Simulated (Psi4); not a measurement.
# C2F5 (pentafluoroethyl): U-r2SCAN/cc-pVDZ

What is the vertical ionisation energy of C2F5 (pentafluoroethyl) at U-r2SCAN/cc-pVDZ? 

The calculation is run with Psi4 1.11.

## (1) Starting point

C2F5: 7 atoms, total charge 0, spin state doublet. As SMILES, `F[C](F)C(F)(F)F`. Geometry: relaxed at PBE0-D4/def2-TZVP.

Bond lengths: F1–C2 1.312 Å, C2–F3 1.312 Å, C2–C4 1.514 Å, C4–F5 1.327 Å, C4–F6 1.327 Å, C4–F7 1.338 Å. Angles: F1–C2–F3 112.2°, F1–C2–C4 114.4°, F3–C2–C4 114.4°, C2–C4–F5 109.8°, C2–C4–F6 109.7°, C2–C4–F7 111.6°, F5–C4–F6 109.4°, F5–C4–F7 108.1°, F6–C4–F7 108.1°.

## (2) Energy and gradient at U-r2SCAN/cc-pVDZ

File input.in:

```
memory 2200 mb

molecule {
  0 2
  F
  C 1 R2
  F 2 R3 1 A3
  C 2 R4 3 A4 1 D4
  F 4 R5 2 A5 3 D5
  F 4 R6 5 A6 2 D6
  F 4 R7 5 A7 6 D7

  R2 = 1.312226
  R3 = 1.312222
  A3 = 112.19077
  R4 = 1.514308
  A4 = 114.38599
  D4 = 132.43862
  R5 = 1.326761
  A5 = 109.75704
  D5 = 174.43932
  R6 = 1.326779
  A6 = 109.3566
  D6 = 120.43374
  R7 = 1.337522
  A7 = 108.14647
  D7 = 117.54788
  symmetry c1
}

set reference uks
set puream true
set e_convergence 1e-09
set d_convergence 1e-08
set scf_type pk
set dft_radial_points 99
set dft_spherical_points 590
set maxiter 100

e_tot, wfn = gradient('r2scan/cc-pVDZ', return_wfn=True)
oeprop(wfn, 'MAYER_INDICES', 'DIPOLE', 'LOWDIN_CHARGES', title='R2SCAN')
print_variables()
```

Run with:

```sh
$ psi4 -n 1 input.in input.out
```

input.out:

```text
[...]
  Running in c1 symmetry.
[...]
  Nuclear repulsion =  346.112020387941186
[...]
  Multiplicity = 2
[...]
  Nalpha       = 29
  Nbeta        = 28
[...]
    Number of basis functions: 98
[...]
   @UKS iter   1:  -575.08919044405650   -6.48308e-02   4.45601e-03 ADIIS/DIIS
[...]
   @UKS iter  13:  -575.15001327500647   -2.72848e-12   5.25855e-09 DIIS
[...]
   @S^2 Observed:                7.534271820E-01
[...]
    Orbital Energies [Eh]
    ---------------------
    Alpha Occupied:
       1A    -24.568720     2A    -24.568710     3A    -24.555850
       4A    -24.555825     5A    -24.552863     6A    -10.313136
       7A    -10.237263     8A     -1.306216     9A     -1.279233
      10A     -1.225983    11A     -1.212085    12A     -1.209765
      13A     -0.757138    14A     -0.651604    15A     -0.591714
      16A     -0.584929    17A     -0.578370    18A     -0.550938
      19A     -0.514953    20A     -0.458289    21A     -0.442665
      22A     -0.440216    23A     -0.433275    24A     -0.415591
      25A     -0.402996    26A     -0.396098    27A     -0.381042
      28A     -0.371932    29A     -0.225821
    Alpha Virtual:
[...]
  @UKS Final Energy:  -575.15001327500647
   => Energetics <=
    Nuclear Repulsion Energy =            346.1120203879411861
    One-Electron Energy =               -1486.6484449597694493
    Two-Electron Energy =                 628.3932088262724847
    DFT Exchange-Correlation Energy =     -63.0067975294505942
    Empirical Dispersion Energy =           0.0000000000000000
    VV10 Nonlocal Energy =                  0.0000000000000000
    Total Energy =                       -575.1500132750064722
[...]
  -Total Gradient:
     Atom            X                  Y                   Z
    ------   -----------------  -----------------  -----------------
       1        0.000838471081    -0.000619781070     0.016419285314
       2       -0.001532957814    -0.015301749076    -0.010268203877
       3        0.000827467821     0.014979777634    -0.006772539447
       4       -0.008931214679     0.009155013924     0.006144391902
       5       -0.001632227166    -0.011930853858     0.005080882774
       6       -0.001630247170     0.000177937916    -0.012976714347
       7        0.012299020312     0.003744843641     0.002511214279
[...]
 Multipole Moments:
 ------------------------------------------------------------------------------------
     Multipole            Electronic (a.u.)      Nuclear  (a.u.)        Total (a.u.)
 ------------------------------------------------------------------------------------
 L = 1.  Multiply by 2.5417464519 to convert [e a0] to [Debye]
 Dipole X            :         -0.1276370            0.2743546            0.1467176
 Dipole Y            :         -0.0350553           -0.0199863           -0.0550415
 Dipole Z            :         -0.0236664           -0.0135730           -0.0372394
 Magnitude           :                                                    0.1610664
[...]
```

It took 74 s on 1 thread of Intel Xeon 6975P-C (Granite Rapids), shared host; peak memory 1.1 GiB.

## (3) The singlet cation at the same level

File input.json:

```json
{
 "schema_name": "qcschema_input",
 "schema_version": 1,
 "molecule": {
  "schema_name": "qcschema_molecule",
  "schema_version": 2,
  "symbols": ["F", "C", "F", "C", "F", "F", "F"],
  "geometry": [2.94991917, -1.5987461, 0.96933502, 0.60851071, -0.88518551, 1.36655545, -0.87707859, -2.79911903, 1.8947528, -0.43150006, 0.90858032, -0.60567612, 1.09218611, 2.88578187, -0.84058797, -2.71137904, 1.69340248, 0.08171176, -0.6306394, -0.20473293, -2.86607202],
  "molecular_charge": 1,
  "molecular_multiplicity": 1,
  "fix_symmetry": "c1"
 },
 "driver": "gradient",
 "model": {
  "method": "r2scan",
  "basis": "cc-pVDZ"
 },
 "keywords": {
  "puream": true,
  "e_convergence": 1e-09,
  "d_convergence": 1e-08,
  "scf_type": "pk",
  "dft_radial_points": 99,
  "dft_spherical_points": 590
 }
}
```

Run with:

```sh
$ psi4 --qcschema input.json -n 1 --memory 2200MB
```

stdout, shortened:

```text
[...]
  Running in c1 symmetry.
[...]
  Nuclear repulsion =  346.112002489475856
[...]
  Multiplicity = 1
[...]
  Nalpha       = 28
  Nbeta        = 28
[...]
    Number of basis functions: 98
[...]
   @RKS iter   1:  -574.69796128007965    3.26398e-01   4.70776e-03 ADIIS/DIIS
[...]
   @RKS iter  13:  -574.77268776501023   -3.45608e-11   4.39318e-09 DIIS
[...]
  @RKS Final Energy:  -574.77268776501023
   => Energetics <=
    Nuclear Repulsion Energy =            346.1120024894758558
    One-Electron Energy =               -1470.6865038153346177
    Two-Electron Energy =                 612.2615087866956856
    DFT Exchange-Correlation Energy =     -62.4596952258470779
    Empirical Dispersion Energy =           0.0000000000000000
    VV10 Nonlocal Energy =                  0.0000000000000000
    Total Energy =                       -574.7726877650102324
[...]
 Multipole Moments:
 ------------------------------------------------------------------------------------
     Multipole            Electronic (a.u.)      Nuclear  (a.u.)        Total (a.u.)
 ------------------------------------------------------------------------------------
 L = 1.  Multiply by 2.5417464519 to convert [e a0] to [Debye]
 Dipole X            :          0.4267352            0.0623769            0.4891121
 Dipole Y            :         -0.7674193            0.0082463           -0.7591730
 Dipole Z            :          0.7679384            0.2681329            1.0360713
 Magnitude           :                                                    1.3744156
[...]
  -Total Gradient:
     Atom            X                  Y                   Z
    ------   -----------------  -----------------  -----------------
       1        0.046376542129    -0.027373879924    -0.034504781434
       2       -0.026756461103     0.129219125749     0.057000133257
       3       -0.033383804705    -0.052375259125    -0.015229349518
       4        0.035828041820    -0.089126981510     0.032473877418
       5       -0.004380362634     0.011959626560    -0.007423707384
       6       -0.006381917739     0.011303144904    -0.006923914124
       7       -0.011226007068     0.016293266379    -0.025207833982
[...]
```

The result, in JSON:

```text
{
 "driver": "gradient",
 "model": {
  "method": "r2scan",
  "basis": "cc-pVDZ"
 },
 "success": true,
 "return_result": [0.04637654212877251, -0.027373879924474376, -0.034504781433665366, -0.026756461102724144, 0.12921912574945693, 0.0570001332567906, -0.03338380470473645, -0.05237525912548496, -0.015229349517669896, 0.035828041819750744, -0.08912698150953291, 0.032473877417839164, -0.004380362633913393, 0.011959626559919001, -0.0074237073837015236, -0.006381917739162357, 0.011303144904289991, -0.006923914124255387, -0.011226007067552356, 0.016293266379300314, -0.025207833981729544],
 "properties": {
  "calcinfo_nbasis": 98,
  "calcinfo_nmo": 98,
  "calcinfo_nalpha": 28,
  "calcinfo_nbeta": 28,
  "calcinfo_natom": 7,
  "nuclear_repulsion_energy": 346.11200248947586,
  "return_energy": -574.7726877650102,
  "return_gradient": [0.04637654212877251, -0.027373879924474376, -0.034504781433665366, -0.026756461102724144, 0.12921912574945693, 0.0570001332567906, -0.03338380470473645, -0.05237525912548496, -0.015229349517669896, 0.035828041819750744, -0.08912698150953291, 0.032473877417839164, -0.004380362633913393, 0.011959626559919001, -0.0074237073837015236, -0.006381917739162357, 0.011303144904289991, -0.006923914124255387, -0.011226007067552356, 0.016293266379300314, -0.025207833981729544],
  "scf_one_electron_energy": -1470.6865038153346,
  "scf_two_electron_energy": 612.2615087866957,
  "scf_xc_energy": -62.45969522584708,
  "scf_dipole_moment": [0.4891120774480737, -0.7591730153903915, 1.0360713378197097],
  "scf_total_energy": -574.7726877650102,
  "scf_total_gradient": [0.04637654212877251, -0.027373879924474376, -0.034504781433665366, -0.026756461102724144, 0.12921912574945693, 0.0570001332567906, -0.03338380470473645, -0.05237525912548496, -0.015229349517669896, 0.035828041819750744, -0.08912698150953291, 0.032473877417839164, -0.004380362633913393, 0.011959626559919001, -0.0074237073837015236, -0.006381917739162357, 0.011303144904289991, -0.006923914124255387, -0.011226007067552356, 0.016293266379300314, -0.025207833981729544],
  "scf_iterations": 13
 }
}
```

Run time: 47 s. Hardware: 1 thread of Intel Xeon 6975P-C (Granite Rapids), shared host; peak memory 1.1 GiB.

## (4) Results

At U-r2SCAN/cc-pVDZ:

| quantity | value |
| --- | --- |
| doublet C2F5: total energy | -575.15001 Eh |
| doublet C2F5: dipole moment | 0.41 D |
| doublet C2F5: HOMO energy (highest over α and β) | -6.14 eV |
| doublet C2F5: LUMO energy (lowest over α and β) | -2.84 eV |
| doublet C2F5: ⟨S²⟩ | 0.753 |
| doublet C2F5: largest force on an atom | 0.951 eV/Å |
| singlet cation: total energy | -574.77269 Eh |
| singlet cation: HOMO energy | -16.61 eV |
| singlet cation: LUMO energy | -14.02 eV |
| singlet cation: HOMO–LUMO gap | 2.59 eV |
| singlet cation: largest force on an atom | 7.392 eV/Å |
| vertical ionisation energy (to the singlet cation) | 10.268 eV |

Removing an electron at fixed nuclei costs 10.27 eV (237 kcal/mol). The largest force (doublet C2F5) is 0.95 eV/Å: the shape isn't a stationary point for this species at this level. Only the singlet of the ionised species was computed; a triplet could lie lower.
